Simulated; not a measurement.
# PrAl3Mo2: one candidate of a structure search

Aim: relax a trial structure of PrAl3Mo2 and see where it ends.

Method: DFT PBE, scalar-relativistic, plane waves, PAW; 4f electrons in the core of a trivalent norm-conserving potential.

## Step 1: The system as given

It takes space group Cmmm (No. 65, orthorhombic). Conventional cell: a = 4.070 Å, b = 13.669 Å, c = 4.211 Å, α = 90.00°, β = 90.00°, γ = 90.00°. Around Pr (site symmetry mmm) lie 4 Mo at 2.71 Å and 4 Al at 2.93 Å. Around Al (site symmetry mmm) lie 4 Mo at 2.66 Å and 4 Pr at 2.93 Å. Al (site symmetry m2m) has 2 Al at 2.70 Å and 4 Mo at 3.04 Å in its first shell of neighbours. Around Mo (site symmetry m2m) lie 6 Al at 2.66 to 3.04 Å and 2 Pr at 2.71 Å.

Coordinates:

```
CELL_PARAMETERS angstrom
2.03485 -6.83445 0.00000
2.03485 6.83445 0.00000
0.00000 0.00000 4.21126
ATOMIC_POSITIONS crystal
Pr 0.00000 0.00000 0.00000
Al 0.50000 0.50000 0.50000
Al 0.31500 0.68500 0.00000
Al 0.68500 0.31500 0.00000
Mo 0.12500 0.87500 0.50000
Mo 0.87500 0.12500 0.50000
```

A structure generator made this guess: species swapped into a database cell of TlAg3Te2 (Cmmm, No. 65), with Pr on the Tl sites, Al on the Ag sites and Mo on the Te sites. Lengths come from tabulated atomic sizes and are only a guess.

## Step 2: Probe: one point on a coarse mesh

Contents of input.yaml:

```yaml
crystal:
  lattice:
    - [2.03485336, -6.83445321, 0.0]
    - [2.03485336, 6.83445321, 0.0]
    - [0.0, 0.0, 4.21126204]
  atoms:
    - { symbol: Pr, position: [0.0, 0.0, 0.0] }
    - { symbol: Al, position: [0.5, 0.5, 0.5] }
    - { symbol: Al, position: [0.315, 0.685, 0.0] }
    - { symbol: Al, position: [0.685, 0.315, 0.0] }
    - { symbol: Mo, position: [0.125, 0.875, 0.5] }
    - { symbol: Mo, position: [0.875, 0.125, 0.5] }
basis:
  ecutwfc: 660
kpoints:
  mp_grid: { grid: [4, 4, 4] }
hamiltonian:
  xc: pbe
  pseudopotentials:
    kind: paw
    paw: { Pr: "pseudopotentials/pbe/nc/lanthanide_3plus/Pr.nc.paw" }
scf:
  occupations: { method: gaussian, width: 0.1 }
  lower_state_search: "off"
output:
  forces: true
  stress: true
  eigenvalues: true
```

Started as:

```bash
> dft run input.yaml --threads 1 --pin off --max-ram 2560MiB --backend cpu --events-out ev --progress --plain --runs-dir out
```

What it wrote, shortened:

```text
Warning: RAYON_NUM_THREADS=1 ignored (pool sized by the plan → 1); use --threads N
Pr: read from a norm-conserving record beside PAW files; such a site has no one-centre terms, and under a hybrid no exact exchange with its core (scaled_semilocal), whatever hamiltonian.pseudopotentials.frozen_core_exchange says
[...]
Pseudopotentials: kind: paw
Pseudopotential: Pr, nc, valence charge 11, recommended cutoff 653.07327 eV (normal), <dir>
Pseudopotential: Al, paw, valence charge 3, recommended cutoff 420 eV (normal), Al.paw
Pseudopotential: Mo, paw, valence charge 14, recommended cutoff 420 eV (normal), Mo.paw
Functional definition: PBE
[...]
Crystal: 6 atoms, lattice volume = 117.133 Å³
[...]
SCF converged after 10 iterations
Free energy (F): -12523.490326 eV
[...]
E sigma→0 (E₀):  -12523.476427 eV
Entropy (-TS):   -0.027798 eV (-4.633 meV/atom)
Fermi energy:    11.816364 eV
[...]
--- Forces (eV/Å), atoms counted from 1 ---
  atom   1  Pr     0.00000000     0.00000000     0.00000000
  atom   2  Al     0.00000000     0.00000000     0.00000000
  atom   3  Al     0.00000000     0.03672184     0.00000000
  atom   4  Al     0.00000000    -0.03672184     0.00000000
  atom   5  Mo     0.00000000    -3.24383388     0.00000000
  atom   6  Mo     0.00000000     3.24383388     0.00000000
[...]
--- Stress (GPa, compression-positive) ---
       -1.287290       0.000000       0.000000
        0.000000      -2.288781       0.000000
        0.000000       0.000000       7.898454
  P = ⅓ Tr σ = 1.4408 GPa (14.408 kbar)
--- Band table (eV; the first three rows and the last of 21) ---
[...]
```

Run time: 17 s. Hardware: 1 thread of Arm Neoverse N1, shared host; peak memory 0.47 GiB.

Read-out: pressure 1.4 GPa, largest force 3.24 eV/Å, gap on this mesh none (metal). A cheap, loose relaxation comes first.

## Step 3: Rough relaxation on the coarse mesh

Changes to input.yaml since step 2:

```diff
@@ -28 +28,6 @@
   eigenvalues: true
+relax:
+  adjacent_minimum: "off"
+  f_tol: 0.04
+  max_steps: 70
+  cell: { stress_tol: 0.4 }
```

Started as:

```bash
> dft run input.yaml --threads 1 --pin off --max-ram 2560MiB --backend cpu --events-out ev --progress --plain --runs-dir out
```

What it wrote:

```text
Warning: RAYON_NUM_THREADS=1 ignored (pool sized by the plan → 1); use --threads N
Pr: read from a norm-conserving record beside PAW files; such a site has no one-centre terms, and under a hybrid no exact exchange with its core (scaled_semilocal), whatever hamiltonian.pseudopotentials.frozen_core_exchange says
Engine: dft, aarch64-unknown-linux-gnu
[... 5 set-up lines as earlier in the session ...]
  parameter kappa = 0.804
  parameter beta = 0.06672455060314922
  exchange = pbe_x(kappa = kappa, mu = beta*pi^2/3)
  correlation = pbe_c(beta = beta)
Crystal: 6 atoms, lattice volume = 117.133 Å³
Basis set: ecut = 660 eV, 4505 PW (Γ), exchange–correlation on 120×120×72 points (8 copies of the dense FFT grid, shifted against one another)
Bands: 30, of which v1, the nominal top of the filled ones, is band 24 counted from 1 (23 counted from 0)
Symmetry: 8 space group operations
Space group: Cmmm (ITA 65), of the structure as read, at distance tolerance 4.9e-5 Å
k-points: 21 of 64
Non-local potential: Pr, projectors of the file, l = 0: 2, l = 1: 2, l = 2: 2, l = 3: 1
Non-local potential: Al, projectors of the file, l = 0: 2, l = 1: 2, l = 2: 1
Non-local potential: Mo, projectors of the file, l = 0: 3, l = 1: 2, l = 2: 2, l = 3: 1
PAW form: soft (Blöchl's): semilocal exchange-correlation on the pseudo side does not see the compensation charge
PAW one-centre angular grid: Al, 110 points (default); XC on 64 Gauss nodes
PAW one-centre angular grid: Mo, 590 points (default); XC on 64 Gauss nodes
Initial density: superposition of atomic densities (chi_scale 0.1, normalization cell, long waves kept (reshape's long-wave potential 0.02 eV rms))
Initial wavefunctions: pseudopotential atomic-orbital guess
Functional: x = pbe(κ = 0.804, μ = 0.2195149727645171), c = pbe(β = 0.06672455060314922)
SCF iter   1: F=—  HF=-12535.892480 eV  |F-HF|=—  |Δ(HF+E_count)|=         —  Δρ=1.45e-1  dr2=8.40e1  ethr=3.10e-3  ⟨swp⟩=6.3  Hψ=2687  notcnv=0
preconditioner: auto → Kerker (q_TF=auto, 2.351 Å⁻¹)  [metal: Δε(μ)=0.038 eV  Ē_g=4.763 eV  σ=0.100 eV  W_gap=0.21  n_scr=26 (ndim 8)  ℏωp=16.8 eV  f_vac=0.000  D(μ)=2.74/eV (n_scr^D=14)]
SCF iter   2: F=—  HF=-12524.948469 eV  |F-HF|=—  |Δ(HF+E_count)|=    1.09e1  Δρ=4.38e-2  dr2=9.73e0  ethr=3.10e-3  ⟨swp⟩=3.3  Hψ=1628  notcnv=0  defer=21
SCF iter   3: F=—  HF=-12523.715459 eV  |F-HF|=—  |Δ(HF+E_count)|=    1.23e0  Δρ=1.75e-2  dr2=1.25e0  ethr=3.10e-3  ⟨swp⟩=3.3  Hψ=1238  notcnv=0  defer=15
SCF iter   4: F=—  HF=-12523.519958 eV  |F-HF|=—  |Δ(HF+E_count)|=   1.96e-1  Δρ=9.83e-3  dr2=2.19e-1  ethr=2.61e-3  ⟨swp⟩=2.8  Hψ=969  notcnv=0  defer=14
SCF iter   5: F=—  HF=-12523.490891 eV  |F-HF|=—  |Δ(HF+E_count)|=   2.91e-2  Δρ=1.77e-3  dr2=5.88e-3  ethr=4.56e-4  ⟨swp⟩=2.3  Hψ=908  notcnv=0  defer=12
SCF iter   6: F=—  HF=-12523.490418 eV  |F-HF|=—  |Δ(HF+E_count)|=   4.73e-4  Δρ=6.02e-4  dr2=7.55e-4  ethr=1.23e-5  ⟨swp⟩=2.2  Hψ=946  notcnv=0  defer=12
SCF iter   7: F=—  HF=-12523.490306 eV  |F-HF|=—  |Δ(HF+E_count)|=   1.12e-4  Δρ=1.54e-4  dr2=3.86e-5  ethr=1.57e-6  ⟨swp⟩=2.0  Hψ=832  notcnv=0  defer=12
SCF iter   8: F=—  HF=-12523.490327 eV  |F-HF|=—  |Δ(HF+E_count)|=   2.16e-5  Δρ=6.39e-5  dr2=1.15e-5  ethr=8.03e-8  ⟨swp⟩=2.3  Hψ=1018  notcnv=0  defer=12
SCF iter   9: F=—  HF=-12523.490326 eV  |F-HF|=—  |Δ(HF+E_count)|=   1.51e-6  Δρ=9.52e-6  dr2=1.00e-7  ethr=2.39e-8  ⟨swp⟩=2.1  Hψ=789  notcnv=0  defer=12
SCF iter  10: F=-12523.490326 eV  HF=-12523.490326 eV  |F-HF|=2.02e-9  |Δ(HF+E_count)|=   1.72e-8  Δρ=1.91e-6  dr2=4.49e-9  ethr=2.08e-10  ⟨swp⟩=9.0  Hψ=3017  notcnv=0
SCF 1 converged in 10 iterations: F = -12523.490326 eV  dr2 = 4.49e-9
relax step   1: F+E_penalty+E_count = -12523.49032588 eV  Δ(F+E_penalty+E_count) = +0.000e0 eV  max|allowed force component| = 3.244e0 eV/Å  Δτ_max = 0.0000 Å  P = +1.441 GPa  Ω = 117.133 Å³  (10 SCF iters, dr2 threshold 1.00e-7 eV, accepted)
Crystal: 6 atoms, lattice volume = 116.456 Å³
Basis set: ecut = 660 eV, 4477 PW (Γ), exchange–correlation on 120×120×72 points (8 copies of the dense FFT grid, shifted against one another)
Initial density: handed on by an earlier stage of this run
Initial wavefunctions: those handed on with the density
iter 1 solved again at ethr=6.74e-4 eV; its pass at ethr=3.10e-3 eV (dr2=3.24e-1 eV) is discarded
SCF iter   1: F=—  HF=-12524.753347 eV  |F-HF|=—  |Δ(HF+E_count)|=         —  Δρ=1.76e-2  dr2=3.21e-1  ethr=6.74e-4  ⟨swp⟩=1.0  Hψ=3386  notcnv=0
preconditioner: auto → Kerker (q_TF=auto, 2.354 Å⁻¹)  [metal: Δε(μ)=0.006 eV  Ē_g=6.870 eV  σ=0.100 eV  W_gap=0.03  n_scr=26 (ndim 8)  ℏωp=18.8 eV  f_vac=0.000  D(μ)=4.30/eV (n_scr^D=38)]
SCF iter   2: F=—  HF=-12524.705879 eV  |F-HF|=—  |Δ(HF+E_count)|=   4.75e-2  Δρ=9.22e-3  dr2=8.16e-2  ethr=6.69e-4  ⟨swp⟩=2.0  Hψ=697  notcnv=0
SCF iter   3: F=—  HF=-12524.692092 eV  |F-HF|=—  |Δ(HF+E_count)|=   1.38e-2  Δρ=1.72e-3  dr2=4.98e-3  ethr=1.70e-4  ⟨swp⟩=2.5  Hψ=1024  notcnv=0
SCF iter   4: F=—  HF=-12524.691459 eV  |F-HF|=—  |Δ(HF+E_count)|=   6.34e-4  Δρ=2.97e-4  dr2=1.75e-4  ethr=1.04e-5  ⟨swp⟩=2.3  Hψ=820  notcnv=0
SCF iter   5: F=—  HF=-12524.691473 eV  |F-HF|=—  |Δ(HF+E_count)|=   1.47e-5  Δρ=8.11e-5  dr2=7.74e-6  ethr=3.65e-7  ⟨swp⟩=2.0  Hψ=875  notcnv=0
SCF iter   6: F=-12524.691472 eV  HF=-12524.691472 eV  |F-HF|=9.42e-8  |Δ(HF+E_count)|=   1.10e-6  Δρ=1.73e-5  dr2=3.35e-7  ethr=1.25e-9  ⟨swp⟩=7.8  Hψ=3127  notcnv=0
SCF 2 converged in 6 iterations: F = -12524.691472 eV  dr2 = 3.35e-7
relax step   2: F+E_penalty+E_count = -12524.69147221 eV  Δ(F+E_penalty+E_count) = -1.201e0 eV  max|allowed force component| = 2.294e0 eV/Å  Δτ_max = 0.1949 Å  P = -3.140 GPa  Ω = 116.456 Å³  energy of the carried Pulay correction = +6.199e-6 eV  (6 SCF iters, dr2 threshold 6.00e-7 eV, accepted)
Crystal: 6 atoms, lattice volume = 110.977 Å³
Basis set: ecut = 660 eV, 4291 PW (Γ), exchange–correlation on 120×120×72 points (8 copies of the dense FFT grid, shifted against one another)
iter 1 solved again at ethr=1.66e-3 eV; its pass at ethr=3.10e-3 eV (dr2=7.97e-1 eV) is discarded
SCF iter   1: F=—  HF=-12525.625985 eV  |F-HF|=—  |Δ(HF+E_count)|=         —  Δρ=2.06e-2  dr2=7.96e-1  ethr=1.66e-3  ⟨swp⟩=1.0  Hψ=3554  notcnv=0
preconditioner: auto → Kerker (q_TF=auto, 2.373 Å⁻¹)  [metal: Δε(μ)=0.009 eV  Ē_g=6.996 eV  σ=0.100 eV  W_gap=0.05  n_scr=26 (ndim 8)  ℏωp=19.3 eV  f_vac=0.000  D(μ)=4.05/eV (n_scr^D=30)]
SCF iter   2: F=—  HF=-12525.527214 eV  |F-HF|=—  |Δ(HF+E_count)|=   9.88e-2  Δρ=1.01e-2  dr2=1.38e-1  ethr=1.66e-3  ⟨swp⟩=2.0  Hψ=731  notcnv=0
SCF iter   3: F=—  HF=-12525.507444 eV  |F-HF|=—  |Δ(HF+E_count)|=   1.98e-2  Δρ=2.12e-3  dr2=5.13e-3  ethr=2.88e-4  ⟨swp⟩=2.2  Hψ=920  notcnv=0
SCF iter   4: F=—  HF=-12525.507010 eV  |F-HF|=—  |Δ(HF+E_count)|=   4.34e-4  Δρ=3.54e-4  dr2=2.35e-4  ethr=1.07e-5  ⟨swp⟩=2.1  Hψ=874  notcnv=0
SCF iter   5: F=—  HF=-12525.507016 eV  |F-HF|=—  |Δ(HF+E_count)|=   5.59e-6  Δρ=8.87e-5  dr2=1.37e-5  ethr=4.89e-7  ⟨swp⟩=2.1  Hψ=943  notcnv=0
SCF iter   6: F=-12525.507014 eV  HF=-12525.507014 eV  |F-HF|=6.91e-8  |Δ(HF+E_count)|=   1.24e-6  Δρ=1.60e-5  dr2=2.80e-7  ethr=1.25e-9  ⟨swp⟩=5.3  Hψ=3187  notcnv=0
SCF 3 converged in 6 iterations: F = -12525.507014 eV  dr2 = 2.80e-7
relax step   3: F+E_penalty+E_count = -12525.50701421 eV  Δ(F+E_penalty+E_count) = -8.155e-1 eV  max|allowed force component| = 1.354e0 eV/Å  Δτ_max = 0.1967 Å  P = -1.517 GPa  Ω = 110.977 Å³  energy of the carried Pulay correction = +5.775e-5 eV  (6 SCF iters, dr2 threshold 6.00e-7 eV, accepted)
[... 12 lines left out ...]
relax step   4: F+E_penalty+E_count = -12525.72703626 eV  Δ(F+E_penalty+E_count) = -2.200e-1 eV  max|allowed force component| = 1.251e0 eV/Å  Δτ_max = 0.0770 Å  P = -0.261 GPa  Ω = 109.475 Å³  energy of the carried Pulay correction = +7.232e-5 eV  (6 SCF iters, dr2 threshold 6.00e-7 eV, accepted)
[... 12 lines left out ...]
relax step   5: F+E_penalty+E_count = -12526.25060683 eV  Δ(F+E_penalty+E_count) = -5.236e-1 eV  max|allowed force component| = 1.187e0 eV/Å  Δτ_max = 0.1984 Å  P = +2.009 GPa  Ω = 108.263 Å³  energy of the carried Pulay correction = +8.421e-5 eV  (6 SCF iters, dr2 threshold 6.00e-7 eV, accepted)
[... 11 lines left out ...]
relax step   6: F+E_penalty+E_count = -12526.54704758 eV  Δ(F+E_penalty+E_count) = -2.964e-1 eV  max|allowed force component| = 6.148e-1 eV/Å  Δτ_max = 0.1950 Å  P = +4.428 GPa  Ω = 109.455 Å³  energy of the carried Pulay correction = +7.250e-5 eV  (6 SCF iters, dr2 threshold 6.00e-7 eV, accepted)
[... 11 lines left out ...]
relax step   7: F+E_penalty+E_count = -12526.53903190 eV  Δ(F+E_penalty+E_count) = +8.016e-3 eV  max|allowed force component| = 3.949e-1 eV/Å  Δτ_max = 0.0421 Å  P = -4.224 GPa  Ω = 117.960 Å³  energy of the carried Pulay correction = -7.525e-6 eV  (6 SCF iters, dr2 threshold 6.00e-7 eV, rejected (line search))
[... 12 lines left out ...]
relax step   8: F+E_penalty+E_count = -12526.60947983 eV  Δ(F+E_penalty+E_count) = -6.243e-2 eV  max|allowed force component| = 7.300e-2 eV/Å  Δτ_max = 0.0188 Å  P = +0.032 GPa  Ω = 112.993 Å³  energy of the carried Pulay correction = +3.849e-5 eV  (7 SCF iters, accepted)
[... 13 lines left out ...]
relax step   9: F+E_penalty+E_count = -12526.61047139 eV  Δ(F+E_penalty+E_count) = -9.916e-4 eV  max|allowed force component| = 2.782e-2 eV/Å  Δτ_max = 0.0029 Å  P = +0.007 GPa  Ω = 113.074 Å³  energy of the carried Pulay correction = +3.772e-5 eV  (6 SCF iters, dr2 threshold 3.33e-7 eV, accepted)
Basis set: ecut = 660 eV, 4357 PW (Γ), exchange–correlation on 120×120×80 points (8 copies of the dense FFT grid, shifted against one another)
Initial wavefunctions: pseudopotential atomic-orbital guess (no wavefunctions were taken with the density)
iter 1 solved again at ethr=1.60e-7 eV; its pass at ethr=3.10e-3 eV (dr2=7.66e-5 eV) is discarded
SCF iter   1: F=—  HF=-12526.610355 eV  |F-HF|=—  |Δ(HF+E_count)|=         —  Δρ=6.25e-5  dr2=9.22e-8  ethr=1.60e-7  ⟨swp⟩=3.0  Hψ=4400  notcnv=0
preconditioner: auto → Resta (q_TF=auto, 2.365 Å⁻¹)  ε∞=8.3  [insulator: Δε(μ)=0.105 eV  Ē_g=7.075 eV  σ=0.100 eV  W_gap=0.52  n_scr=26 (ndim 8)  ℏωp=19.1 eV  f_vac=0.000  D(μ)=3.96/eV (n_scr^D=30)  ε∞_Penn≈8.3]
SCF iter   2: F=—  HF=-12526.610393 eV  |F-HF|=—  |Δ(HF+E_count)|=   3.74e-5  Δρ=3.16e-5  dr2=2.41e-8  ethr=1.92e-10  ⟨swp⟩=2.6  Hψ=1141  notcnv=0
iter 3 did not close the SCF: its close was put off for the readings that it lacked (scf_convergence_deferred on its scf_iter line)
SCF iter   3: F=-12526.610396 eV  HF=-12526.610396 eV  |F-HF|=1.27e-11  |Δ(HF+E_count)|=   3.18e-6  Δρ=3.98e-7  dr2=1.13e-10  ethr=5.02e-11  ⟨swp⟩=2.0  Hψ=1067  notcnv=0
iter 4 did not close the SCF: its close was put off for the readings that it lacked (scf_convergence_deferred on its scf_iter line)
SCF iter   4: F=-12526.610396 eV  HF=-12526.610396 eV  |F-HF|=2.55e-11  |Δ(HF+E_count)|=  2.18e-11  Δρ=1.62e-7  dr2=1.15e-11  ethr=1.00e-12  ⟨swp⟩=1.6  Hψ=656  notcnv=0
iter 5 did not close the SCF: its close was put off for the readings that it lacked (scf_convergence_deferred on its scf_iter line)
SCF iter   5: F=-12526.610396 eV  HF=-12526.610396 eV  |F-HF|=0.00e0  |Δ(HF+E_count)|=  2.55e-11  Δρ=3.25e-8  dr2=1.41e-12  ethr=1.00e-12  ⟨swp⟩=1.0  Hψ=630  notcnv=0
iter 6 did not close the SCF: its close was put off for the readings that it lacked (scf_convergence_deferred on its scf_iter line)
SCF iter   6: F=-12526.610396 eV  HF=-12526.610396 eV  |F-HF|=0.00e0  |Δ(HF+E_count)|=  3.64e-12  Δρ=7.01e-9  dr2=6.22e-14  ethr=1.00e-12  ⟨swp⟩=1.0  Hψ=630  notcnv=0
SCF iter   7: F=-12526.610396 eV  HF=-12526.610396 eV  |F-HF|=0.00e0  |Δ(HF+E_count)|=  3.64e-12  Δρ=3.63e-9  dr2=1.17e-14  ethr=1.00e-12  ⟨swp⟩=2.1  Hψ=1458  notcnv=0
SCF 10 converged in 7 iterations: F = -12526.610396 eV  dr2 = 1.17e-14
relax step  10: F+E_penalty+E_count = -12526.61039603 eV  Δ(F+E_penalty+E_count) = +7.536e-5 eV  max|allowed force component| = 2.781e-2 eV/Å  Δτ_max = 0.0000 Å  P = +0.009 GPa  Ω = 113.074 Å³  stress off target by 1.09e-1 GPa  SCF on the basis re-selected at this cell (its energy is not comparable with the rows above)  (7 SCF iters)
basis re-selected at this cell: Δ(F+E_penalty+E_count) = +7.536e-5 eV, ΔP = +0.001 GPa vs the last step (what re-selecting the basis moved, of the pressure what is left beyond the Pulay correction that the steps carried, after the strain that the cell walked since its last selection, with what the two solves' SCF thresholds leave and, on support functions, any second-order correction that the steps lacked; it is no measure of the basis error at this ecutwfc). The dense FFT grid was sized anew with the basis: this SCF ran on 60×60×40 points, the steps before it on 60×60×36, so part of this shift can come from that change (see relax.cell in the input reference). This SCF's stress stands 1.09e-1 GPa from its target on what of the cell is left free (relax.cell.stress_tol is 4.00e-1 GPa) and its largest allowed force component is 2.78e-2 eV/Å (relax.f_tol is 4.00e-2 eV/Å): within both
SCF converged after 7 iterations
Free energy (F): -12526.610396 eV
Harris-Foulkes:  -12526.610396 eV  (|F-HF|=0.00e0)
Internal energy: -12526.590572 eV  (E = F + TS)
E sigma→0 (E₀):  -12526.600484 eV
Entropy (-TS):   -0.019824 eV (-3.304 meV/atom)
Fermi energy:    12.284235 eV
--- Per-component energies (eV) ---
  E_band       = -306.067063
  E_kinetic    = 1186.915258
  E_local      = -3271.849818  (includes V_loc(G=0)·N_el)
  E_nonlocal   = 383.250410
  E_hartree    = 1207.463891
  E_xc         = -719.281632
  E_vxc        = -718.994089  (∫ρ·V_xc dr)
  E_paw        = -7805.681358  (= ΣΔE_a)
  E_vpaw       = -300.316595  (= ΣTr[D̂ρ^β])
  E_aug_tail   = -0.000007  (compensation charges beyond the density's cutoff)
  E_ewald      = -3507.407315
  E_smearing   = -0.019824  (= −TS)
  E_closure    = 0.000000  (closes the sum)
  Σ components = -12526.610396   (vs F -12526.610396, Δ=0.00e0)
--- Forces (eV/Å), atoms counted from 1 ---
  atom   1  Pr     0.00000000     0.00000000     0.00000000
  atom   2  Al     0.00000000     0.00000000     0.00000000
  atom   3  Al     0.00000000    -0.00306305     0.00000000
  atom   4  Al     0.00000000     0.00306305     0.00000000
  atom   5  Mo     0.00000000    -0.02780869     0.00000000
  atom   6  Mo     0.00000000     0.02780869     0.00000000
  max |Σ_I F_I| component: 3.47e-18 eV/Å
--- Stress (GPa, compression-positive) ---
       -0.078894       0.000000       0.000000
        0.000000      -0.003523       0.000000
        0.000000       0.000000       0.108652
  P = ⅓ Tr σ = 0.0087 GPa (0.087 kbar)
--- Band table (eV; the first three rows and the last of 21) ---
  k-point 0: bands = ["-48.3125", "-48.1130", "-22.8479", "-22.7354", "-22.4832", "-22.4567", "-22.2716", "-22.0758", "-21.8960", "-5.0936", "-4.9320", "-4.8790", "3.8119", "6.6916", "7.7585", "10.3171", "10.3754", "10.3933", "10.6061", "10.6120", "10.6588", "11.0177", "11.6627", "11.8174", "12.5994", "12.6302", "13.0544", "14.4881", "15.2340", "15.4041"]
  k-point 1: bands = ["-48.3124", "-48.1129", "-22.8413", "-22.7352", "-22.5053", "-22.4420", "-22.2747", "-22.0754", "-21.8959", "-5.0847", "-5.0344", "-4.8705", "4.3467", "6.9762", "8.0886", "9.3889", "9.6198", "10.1790", "10.3482", "10.4822", "10.6859", "11.2531", "11.8821", "12.0506", "12.2522", "12.9649", "13.2819", "14.2604", "14.6252", "15.2691"]
  k-point 2: bands = ["-48.3123", "-48.1128", "-22.8349", "-22.7349", "-22.5187", "-22.4360", "-22.2777", "-22.0749", "-21.8957", "-5.1329", "-5.0759", "-4.8619", "5.2137", "6.7311", "8.7351", "9.0809", "9.1587", "9.4034", "10.1726", "10.5483", "10.5826", "11.3713", "11.3964", "11.5336", "12.8067", "13.0156", "13.5789", "14.3398", "14.7497", "15.4321"]
  k-point 20: bands = ["-48.3122", "-48.1129", "-22.8255", "-22.7350", "-22.5170", "-22.4657", "-22.2573", "-22.0768", "-21.8956", "-5.1291", "-5.0802", "-4.8623", "5.6121", "7.3208", "7.4837", "7.6021", "9.3745", "9.6171", "10.1260", "11.1131", "11.2411", "11.3887", "11.9886", "12.5220", "12.7367", "13.0652", "13.1176", "13.7179", "14.6743", "15.4756"]
--- Relaxed structure (9 steps of the walk, 8 accepted, 1 SCFs on fresh bases) ---
  F+E_penalty+E_count = -12526.61039603 eV   max|allowed force component| = 2.781e-2 eV/Å   (the final SCF, on the basis selected at the relaxed cell)
  cell:  # Å, volume = 113.0744 Å³
    - [2.0411402087454666, -6.296457727783186, 0.0]
    - [2.0411402087454666, 6.296457727783186, 0.0]
    - [0.0, 0.0, 4.399114885740363]
  atoms:
    - { symbol: Pr, position: [4.2303395816132555e-20, -4.230339581613259e-20, 0.0] }
    - { symbol: Al, position: [0.5, 0.5, 0.5] }
    - { symbol: Al, position: [0.31885620710431095, 0.681143792895689, 0.0] }
    - { symbol: Al, position: [0.681143792895689, 0.31885620710431095, 0.0] }
    - { symbol: Mo, position: [0.18680208992991298, 0.813197910070087, 0.5] }
    - { symbol: Mo, position: [0.813197910070087, 0.18680208992991298, 0.5] }
```

Run time: 2.5 min. Hardware: 1 thread of Arm Neoverse N1, shared host; peak memory 0.49 GiB.

Relaxation path:

```
step  E - E(step 1) (eV/cell)  largest force component (eV/Å)  pressure (GPa)  volume (Å³)
   1                   0.0000                          3.2438            1.44       117.13
   2                  -1.2011                          2.2942           -3.14       116.46
   3                  -2.0167                          1.3539           -1.52       110.98
   4                  -2.2367                          1.2507           -0.26       109.47
   5                  -2.7603                          1.1869            2.01       108.26
   6                  -3.0567                          0.6148            4.43       109.46
   7                  -3.0487                          0.3949           -4.22       117.96
   8                  -3.1192                          0.0730            0.03       112.99
   9                  -3.1201                          0.0278            0.01       113.07
  10                  -3.1201                          0.0278            0.01       113.07
```

Step 1 is the start. Step 10 repeats the geometry before it on a plane-wave basis chosen anew for that cell, so its energy need not be comparable with the rows above. Step 7 was tried and not accepted.

Lengths and angles in the start's conventional setting:

|  | before | after | change |
| --- | --- | --- | --- |
| a (Å) | 4.070 | 4.082 | +0.3 % |
| b (Å) | 13.669 | 12.593 | -7.9 % |
| c (Å) | 4.211 | 4.399 | +4.5 % |
| volume (Å³/atom) | 19.52 | 18.85 | -3.5 % |
| shortest distance (Å) | 2.657 | 2.588 | -2.6 % |
| space group (0.01 Å) | Cmmm | Cmmm | same |

Forces and stress were held to the start's 8 operations: a distortion of lower symmetry was not tested.

(Continued in part 2 of 3.)
